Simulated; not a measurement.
## C₂H₂BF, SMILES FC1=CB1: an atomisation energy, step by step

Program: the Python package of the program (0.2.0).

The cells in order, each with its output:

```python
from collections import Counter

import dft as az
```

```python
def single_point(molecule, charge=0, unpaired=0):
    calc = molecule.calculation().basis(gaussian='def2-TZVPP').functional('hf')
    if charge:
        calc = calc.charge(charge)
    if unpaired:
        calc = calc.spin('collinear', total=unpaired)
    return calc.run(threads=1).report['free_energy_ev']
```

```python
geometry = (
    az.Crystal.molecule()
    .atom('F', (-0.6244, -1.983, 0.672))
    .atom('C', (-0.2411, -0.7268, 0.2365))
    .atom('C', (0.7647, 0.0779, -0.3012))
    .atom('B', (-0.4434, 0.7331, -0.0071))
    .atom('H', (1.8199, 0.1573, -0.661))
    .atom('H', (-1.2336, 1.6773, 0.0146))
)
```

```python
# Hund ground states
unpaired = {'F': 1, 'C': 2, 'B': 1, 'H': 1}
counts = Counter(site.symbol for site in geometry.cartesian_sites)
atom_energy = {s: single_point(az.Crystal.molecule().atom(s, (0, 0, 0)), 0, unpaired[s]) for s in counts}
whole = single_point(geometry, 0, 0)
for s, e in atom_energy.items():
    print(f'{s:2s} x{counts[s]}  {e:14.5f} eV')
print(f'C2H2BF: {whole:.5f} eV')
split = sum(counts[s] * e for s, e in atom_energy.items()) - whole
print(f'atomisation energy (no zero-point term): {split:.3f} eV, {split / sum(counts.values()):.3f} eV an atom')
```

    F  x1     -2705.13284 eV
    C  x2     -1025.66459 eV
    B  x1      -667.55878 eV
    H  x2       -13.60052 eV
    C2H2BF: -5469.66657 eV
    atomisation energy (no zero-point term): 18.445 eV, 3.074 eV an atom

18.445 eV from the electronic energies, without the zero-point term.

Notes:
- Total energies depend on the basis set; only differences at equal settings carry meaning.
- The geometry is a force-field or estimated start, not a minimum of this method, and the basis set is short of its limit. All parts are taken at fixed geometry, without zero-point energy.
- Hartree-Fock leaves correlation out, so bond, atomisation and ionisation energies come out well too low.
- Hardware and time: 4.7 s on 1 thread of Intel(R) Xeon(R) Platinum 8259CL CPU @ 2.50GHz (Skylake/Cascade Lake), with other jobs on the host, peak memory 0.29 GiB.

(Lines on the test bed's own set-up are left out of the output.)
